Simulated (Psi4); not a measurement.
# One shape, several levels: BeH2 (SMILES [H][Be][H])

Wanted: a comparison of 3 runs (B3LYP/6-31G*, CCSD(T)/cc-pVTZ-F12) of BeH2. 

The results are computed with Psi4 1.11.

5 further runs of the same task are left out: 2 that didn't finish, 3 set aside as unsound or not needed.

## Step 1: Starting point

BeH2: 3 atoms, total charge 0, spin state singlet. As SMILES, `[H][Be][H]`. Geometry: a GFN2-xTB relaxation, a rough one for these elements and not checked as a minimum.

Bond lengths: Be1–H2 1.279 Å, Be1–H3 1.279 Å. Angles: H2–Be1–H3 179.9°.

## Step 2: A single-point energy at B3LYP/6-31G(d) (spherical functions) (run 1)

Input file beh2.json:

```json
{
 "schema_name": "qcschema_input",
 "schema_version": 1,
 "molecule": {
  "schema_name": "qcschema_molecule",
  "schema_version": 2,
  "symbols": ["Be", "H", "H"],
  "geometry": [-0.00158737, -0.00090707, -5.669e-05, -0.03435522, -0.04302906, 2.41718648, 0.03596149, 0.04393613, -2.41714869],
  "molecular_charge": 0,
  "molecular_multiplicity": 1,
  "fix_symmetry": "c1",
  "fix_com": true,
  "fix_orientation": true
 },
 "driver": "energy",
 "model": {
  "method": "b3lyp",
  "basis": "6-31G*"
 },
 "keywords": {
  "puream": true,
  "e_convergence": 1e-09,
  "d_convergence": 1e-08,
  "scf_type": "pk",
  "dft_radial_points": 99,
  "dft_spherical_points": 590,
  "scf_properties": ["QUADRUPOLE", "MAYER_INDICES", "LOWDIN_CHARGES"]
 }
}
```

Run with:

```bash
$ psi4 --qcschema beh2.json -n 1 --memory 1600MB
```

stdout:

```text
[...]
  Running in c1 symmetry.
[...]
  Nuclear repulsion =    3.515569755110224
[...]
  Multiplicity = 1
[...]
  Nalpha       = 3
  Nbeta        = 3
[...]
    Number of basis functions: 18
[...]
   @RKS iter   1:   -15.89564184566908   -3.97148e-01   7.95730e-03 ADIIS/DIIS
[...]
   @RKS iter   6:   -15.91551993282199   -1.97282e-11   3.78542e-09 DIIS
[...]
    Orbital Energies [Eh]
    ---------------------
    Doubly Occupied:
       1A     -4.019810     2A     -0.352356     3A     -0.317523
    Virtual:
       4A     -0.023550     5A     -0.023550     6A      0.097046
       7A      0.182286     8A      0.307389     9A      0.307389
      10A      0.308395    11A      0.433178    12A      0.754302
      13A      0.826687    14A      0.826691    15A      0.890045
      16A      0.890045    17A      1.222403    18A      1.759203
    Final Occupation by Irrep:
              A
[...]
  @RKS Final Energy:   -15.91551993282199
   => Energetics <=
    Nuclear Repulsion Energy =              3.5155697551102238
    One-Electron Energy =                 -27.3637337478628879
    Two-Electron Energy =                  10.8608614634672183
    DFT Exchange-Correlation Energy =      -2.9282174035365451
    Empirical Dispersion Energy =           0.0000000000000000
    VV10 Nonlocal Energy =                  0.0000000000000000
    Total Energy =                        -15.9155199328219901
[...]
 Multipole Moments:
 ------------------------------------------------------------------------------------
     Multipole            Electronic (a.u.)      Nuclear  (a.u.)        Total (a.u.)
 ------------------------------------------------------------------------------------
 L = 1.  Multiply by 2.5417464519 to convert [e a0] to [Debye]
 Dipole X            :          0.0031402           -0.0047432           -0.0016030
 Dipole Y            :          0.0018088           -0.0027212           -0.0009124
 Dipole Z            :          0.0001397           -0.0001890           -0.0000493
 Magnitude           :                                                    0.0018451
 L = 2.  Multiply by 1.3450342976 to convert [e a0^2] to [Debye ang]
 Quadrupole XX       :         -4.8223562            0.0024836           -4.8198726
 Quadrupole XY       :         -0.0038982            0.0030640           -0.0008341
[...]
```

The result, in JSON:

```text
{
 "driver": "energy",
 "model": {
  "method": "b3lyp",
  "basis": "6-31G*"
 },
 "success": true,
 "return_result": -15.91551993282199,
 "properties": {
  "calcinfo_nbasis": 18,
  "calcinfo_nmo": 18,
  "calcinfo_nalpha": 3,
  "calcinfo_nbeta": 3,
  "calcinfo_natom": 3,
  "nuclear_repulsion_energy": 3.515569755110224,
  "return_energy": -15.91551993282199,
  "scf_one_electron_energy": -27.363733747862888,
  "scf_two_electron_energy": 10.860861463467218,
  "scf_xc_energy": -2.928217403536545,
  "scf_dipole_moment": [-0.0016029741897549757, -0.0009123794348755852, -4.926605010988072e-05],
  "scf_total_energy": -15.91551993282199,
  "scf_iterations": 6
 }
}
```

Wall time 3 s (1 thread of Intel Xeon 6975P-C (Granite Rapids), shared host); peak memory 0.29 GiB.

## Step 3: The energy at CCSD(T)/cc-pVTZ-F12 (run 2)

Input file input.json:

```json
{
 "schema_name": "qcschema_input",
 "schema_version": 1,
 "molecule": {
  "schema_name": "qcschema_molecule",
  "schema_version": 2,
  "symbols": ["Be", "H", "H"],
  "geometry": [-0.00158737, -0.00090707, -5.669e-05, -0.03435522, -0.04302906, 2.41718648, 0.03596149, 0.04393613, -2.41714869],
  "molecular_charge": 0,
  "molecular_multiplicity": 1
 },
 "driver": "energy",
 "model": {
  "method": "ccsd(t)",
  "basis": "cc-pVTZ-F12"
 },
 "keywords": {
  "scf_type": "pk",
  "freeze_core": true
 }
}
```

Run with:

```bash
$ psi4 --qcschema input.json -n 1 --memory 1600MB
```

stdout:

```text
[...]
  Running in cs symmetry.
[...]
  Nuclear repulsion =    3.515569755110225
[...]
  Multiplicity = 1
[...]
  Nalpha       = 3
  Nbeta        = 3
[...]
    Number of basis functions: 89
[...]
   @RHF iter   1:   -15.76801846076634   -6.23981e-01   9.95679e-04 ADIIS/DIIS
[...]
   @RHF iter   7:   -15.77118715083780   -2.14584e-12   1.48114e-09 DIIS
[...]
    Orbital Energies [Eh]
    ---------------------
    Doubly Occupied:
       1Ap    -4.664244     2Ap    -0.494601     3Ap    -0.455909
    Virtual:
       4Ap     0.017366     1App    0.017366     5Ap     0.022462
       6Ap     0.027047     7Ap     0.066996     2App    0.066996
       8Ap     0.127178     9Ap     0.128536    10Ap     0.201539
      11Ap     0.224628     3App    0.224628    12Ap     0.270026
       4App    0.270028     5App    0.280329    13Ap     0.280329
      14Ap     0.303578    15Ap     0.328662    16Ap     0.521033
      17Ap     0.548658     6App    0.548664    18Ap     0.559760
       7App    0.567110    19Ap     0.567110    20Ap     0.575643
[...]
  @RHF Final Energy:   -15.77118715083780
   => Energetics <=
    Nuclear Repulsion Energy =              3.5155697551102247
    One-Electron Energy =                 -27.3440056842408517
    Two-Electron Energy =                   8.0572487782928306
    Total Energy =                        -15.7711871508377968
[...]
 Multipole Moments:
 ------------------------------------------------------------------------------------
     Multipole            Electronic (a.u.)      Nuclear  (a.u.)        Total (a.u.)
 ------------------------------------------------------------------------------------
 L = 1.  Multiply by 2.5417464519 to convert [e a0] to [Debye]
 Dipole X            :          0.0047704           -0.0024847            0.0022857
 Dipole Y            :         -0.0001287            0.0000683           -0.0000604
 Dipole Z            :          0.0000000            0.0000000            0.0000000
 Magnitude           :                                                    0.0022865
[...]
      * MP2 total energy                      =  -15.832743363322384
[...]
      * CCSD total energy                     =  -15.847987030214297
[...]
      * CCSD(T) total energy                  =  -15.848601105082071
[...]
```

The result, in JSON:

```text
{
 "driver": "energy",
 "model": {
  "method": "ccsd(t)",
  "basis": "cc-pVTZ-F12"
 },
 "success": true,
 "return_result": -15.848601105082071,
 "properties": {
  "calcinfo_nbasis": 89,
  "calcinfo_nmo": 89,
  "calcinfo_nalpha": 3,
  "calcinfo_nbeta": 3,
  "calcinfo_natom": 3,
  "nuclear_repulsion_energy": 3.5155697551102247,
  "return_energy": -15.848601105082071,
  "scf_one_electron_energy": -27.34400568424085,
  "scf_two_electron_energy": 8.05724877829283,
  "scf_dipole_moment": [0.0022857103792586165, -6.042450077264894e-05, 0.0],
  "scf_total_energy": -15.771187150837797,
  "scf_iterations": 7,
  "mp2_same_spin_correlation_energy": -0.0016647465792638538,
  "mp2_opposite_spin_correlation_energy": -0.059891465905282944,
  "mp2_singles_energy": -4.00456166995222e-26,
  "mp2_doubles_energy": -0.0615562124845468,
  "mp2_correlation_energy": -0.0615562124845468,
  "mp2_total_energy": -15.832743363322384,
  "ccsd_same_spin_correlation_energy": -0.0019346134499678702,
  "ccsd_opposite_spin_correlation_energy": -0.0748652659264913,
  "ccsd_singles_energy": 0.0,
  "ccsd_doubles_energy": -0.07679987937645917,
  "ccsd_correlation_energy": -0.07679987937645955,
  "ccsd_total_energy": -15.847987030214297,
  "ccsd_iterations": 11,
  "ccsd_prt_pr_correlation_energy": -0.07741395424423303,
  "ccsd_prt_pr_total_energy": -15.848601105082071
 }
}
```

Run time: 7.5 s. Hardware: 1 thread of Intel Xeon 6975P-C (Granite Rapids), shared host; peak memory 0.67 GiB.

## Step 4: The energy at CCSD(T)/cc-pVTZ-F12 (DKH2) (run 3)

Input file input.inp:

```
memory 1.6 GB

molecule system {
  0 1
  Be    -0.00158737    -0.00090707    -0.00005669
  H     -0.03435522    -0.04302906     2.41718648
  H      0.03596149     0.04393613    -2.41714869
  units au
}

set {
  scf_type     pk
  freeze_core  true
  relativistic dkh
  dkh_order    2
}

energy('ccsd(t)/cc-pVTZ-F12')
print_variables()
```

Run with:

```bash
$ psi4 -i input.inp -o input.out -n 1
```

input.out:

```text
[...]
  Running in cs symmetry.
[...]
  Nuclear repulsion =    3.515569755110225
[...]
  Multiplicity = 1
[...]
  Nalpha       = 3
  Nbeta        = 3
[...]
    Number of basis functions: 89
[...]
   @RHF iter   1:   -15.77041309104837   -6.24067e-01   9.95259e-04 ADIIS/DIIS
[...]
   @RHF iter   7:   -15.77357948781599   -2.08900e-12   1.48012e-09 DIIS
[...]
    Orbital Energies [Eh]
    ---------------------
    Doubly Occupied:
       1Ap    -4.664625     2Ap    -0.494646     3Ap    -0.455889
    Virtual:
       4Ap     0.017367     1App    0.017367     5Ap     0.022462
       6Ap     0.027046     7Ap     0.067004     2App    0.067004
       8Ap     0.127178     9Ap     0.128538    10Ap     0.201521
      11Ap     0.224637     3App    0.224638    12Ap     0.270027
       4App    0.270029     5App    0.280332    13Ap     0.280332
      14Ap     0.303574    15Ap     0.328655    16Ap     0.521027
      17Ap     0.548651     6App    0.548656    18Ap     0.559677
       7App    0.567106    19Ap     0.567106    20Ap     0.575636
[...]
  @RHF Final Energy:   -15.77357948781599
   => Energetics <=
    Nuclear Repulsion Energy =              3.5155697551102247
    One-Electron Energy =                 -27.3479771735380233
    Two-Electron Energy =                   8.0588279306118089
    Total Energy =                        -15.7735794878159901
[...]
 Multipole Moments:
 ------------------------------------------------------------------------------------
     Multipole            Electronic (a.u.)      Nuclear  (a.u.)        Total (a.u.)
 ------------------------------------------------------------------------------------
 L = 1.  Multiply by 2.5417464519 to convert [e a0] to [Debye]
 Dipole X            :          0.0047698           -0.0024847            0.0022851
 Dipole Y            :         -0.0001287            0.0000683           -0.0000604
 Dipole Z            :          0.0000000            0.0000000            0.0000000
 Magnitude           :                                                    0.0022859
[...]
      * MP2 total energy                      =  -15.835141085213449
[...]
      * CCSD total energy                     =  -15.850385987359951
[...]
      * CCSD(T) total energy                  =  -15.851000283698761
[...]
```

Wall time 7.5 s (1 thread of Intel Xeon 6975P-C (Granite Rapids), shared host); peak memory 0.67 GiB.

## Step 5: The series

```csv
run,level,frozen core orbitals,integration grid,energy (Eh),HOMO energy (eV),LUMO energy (eV),HOMO–LUMO gap (eV),wall time
1,B3LYP/6-31G* (spherical functions),0,99 radial × 590 angular,-15.915520,-8.64,-0.64,8.00,3 s
2,CCSD(T)/cc-pVTZ-F12,1,–,-15.848601,-12.41,0.47,12.88,7.5 s
3,CCSD(T)/cc-pVTZ-F12 (DKH2),1,–,-15.851000,-12.41,0.47,12.88,7.5 s
```

## Step 6: Results

```
                                         quantity         value
                              run 3: total energy  -15.85100 Eh
       run 3: HOMO energy (Hartree–Fock orbitals)     -12.41 eV
       run 3: LUMO energy (Hartree–Fock orbitals)       0.47 eV
     run 3: HOMO–LUMO gap (Hartree–Fock orbitals)      12.88 eV
run 3: correlation energy (1 core orbital frozen)     -77.4 mEh
                            run 3: (T) correction     -0.61 mEh
                             run 3: T1 diagnostic         0.005
```

All runs together took 18 s, the longest 7.5 s.
